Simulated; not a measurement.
**Md⁹⁴⁺ in 1s1 2s2 2p3 3d1: an all-electron calculation**

What are the levels of the mendelevium ion Md94+, how large are its shells, and how does its energy divide?

The numbers are computed with a radial shooting solver on a logarithmic mesh, Libxc functionals (Dirac Kohn-Sham, XLYP, spin-unpolarised, spherical densities, finite nucleus; open shells are shared between the two j in proportion to 2j + 1), except any that are marked as measured or tabulated.

## Step 1: Starting point

- element: mendelevium (Z = 101)
- charge: +94
- electrons: 7
- configuration: 1s1 2s2 2p3 3d1
- nuclear rms radius: 5.8921 fm

The outer shells:

Md⁹⁴⁺
```
1s [↑ ]
2s [↑↓]
2p [↑ ][↑ ][↑ ]
3d [↑ ][  ][  ][  ][  ]
```

In the logs a row gives level, spin channel, occupation and eigenvalue; Etot, Ekin, Encl (electron-nucleus), Eh (Hartree) and Exc are energies, all in hartree; err is the last residual, it the number of iterations.

## Step 2: Self-consistent calculation

Settings of this run:

```text
Z 101
configuration 1s1 2s2 2p3 3d1 3s0 3p0 4d0 4f0
relativity Dirac
functional xlyp
spin unpolarised
j_filling average
nucleus finite rms 5.8921 fm
c 137.035999084
```

Command:

```sh
python run_ks.py task.json out
```

The same process makes all the runs of this session.

The log of the run:

```text
1s1/2   1   1.0000       -5880.10877243
2s1/2   1   2.0000       -1466.11596143
2p1/2   1   1.0000       -1452.47596093
2p3/2   1   2.0000       -1203.53981282
3d3/2   1   0.4000        -523.55121972
3d5/2   1   0.6000        -507.80504733
3s1/2   1   0.0000        -606.91908349
3p1/2   1   0.0000        -601.66555690
3p3/2   1   0.0000        -530.35239888
4d3/2   1   0.0000        -293.10068438
4d5/2   1   0.0000        -286.56663462
4f5/2   1   0.0000        -284.23005037
4f7/2   1   0.0000        -281.31124477
Etot -13659.442417681918
Ekin 19227.116592212387
Encl -33275.105459915845
Eh 505.5653421751523
Exc -117.01889215361206
err 2.2782981099760018e-09
it 13
```

Residual by iteration: 1.0e+02, 7.1e+01, 2.3e-01, 3.3e-02, 6.9e-04, 4.9e-06, 3.2e-06, 1.5e-06, 7.5e-07, 3.6e-07, 8.9e-08, 2.3e-09, 2.3e-09.

## Step 3: Orbitals and density

Sizes of the orbitals, from the radial functions (bohr):

```tsv
level	occupation	energy (eV)	<r>	outermost maximum (interpolated)	90 % within	nodes
1s1/2	1	-160006	0.01173	0.00674	0.0220	0
2s1/2	2	-39895	0.04712	0.0409	0.0751	1
2p1/2	1	-39524	0.03720	0.0279	0.0637	0
2p3/2	2	-32750	0.04813	0.0378	0.0780	0
3s1/2	0	-16515.1	0.1150	0.110	0.170	2
3p1/2	0	-16372.2	0.1055	0.100	0.160	1
3p3/2	0	-14431.6	0.1217	0.117	0.181	1
3d3/2	0.4	-14246.6	0.1020	0.0865	0.156	0
3d5/2	0.6	-13818.1	0.1069	0.0910	0.162	0
4d3/2	0	-7975.7	0.2105	0.211	0.307	1
4d5/2	0	-7797.9	0.2168	0.218	0.315	1
4f5/2	0	-7734.3	0.1852	0.163	0.270	0
4f7/2	0	-7654.9	0.1885	0.166	0.274	0
```

Radial density 4πr²ρ:

```tsv
r (bohr)	4πr²ρ (e/bohr)
0.000551	10.40
0.000759	15.56
0.00104	22.59
0.00142	32.01
0.00195	44.28
0.00267	58.25
0.00367	72.79
0.00502	83.81
0.00691	87.51
0.00944	81.46
0.0129	70.24
0.0178	66.42
0.0243	80.76
0.0334	101.9
0.0456	97.58
0.0628	60.83
0.0859	26.25
0.117	10.29
0.162	3.158
0.221	0.4284
0.304	0.01371
```

Radial Coulomb (F) and exchange (G) integrals, eV:

```tsv
integral	shells	value
F0	3d5/2, 3d5/2	230.09
F2	3d5/2, 3d5/2	120.37
F4	3d5/2, 3d5/2	78.232
F0	3d5/2, 3d3/2	235.32
F2	3d5/2, 3d3/2	121.72
F4	3d5/2, 3d3/2	78.810
G0	3d5/2, 3d3/2	222.56
G2	3d5/2, 3d3/2	116.10
G4	3d5/2, 3d3/2	75.378
F0	3d5/2, 2p3/2	286.98
```

X-ray form factor f at sin θ/λ (1/Å): 0.05: 7.00, 0.15: 7.00, 0.25: 6.99, 0.4: 6.97, 0.6: 6.93, 1: 6.82, 1.5: 6.60.

## Step 4: What came out

| quantity | value |
| --- | --- |
| total energy | -13659.4424 hartree |
| exchange-correlation share of it | 0.86 % |
| −T/E | 1.4076 |
| highest occupied level | 3d5/2, -13818.1 eV |
| most extended occupied level | 3d5/2, <r> = 0.107 bohr |
| radius at density 0.001 e/bohr³ | 0.352 bohr |
| maxima of the radial density | 2 |

**Reading.** The radial density shows 2 maxima for 3 occupied principal shells; where shells overlap, one shows as a shoulder or not at all. Relativity lifts −T/E to 1.408. This is not the tabulated ground configuration, so its levels and sizes aren't those of the ground state, and no measured value stands beside it.

Timing: the run behind this needed 0.06 s of wall time on one thread (processor not recorded).
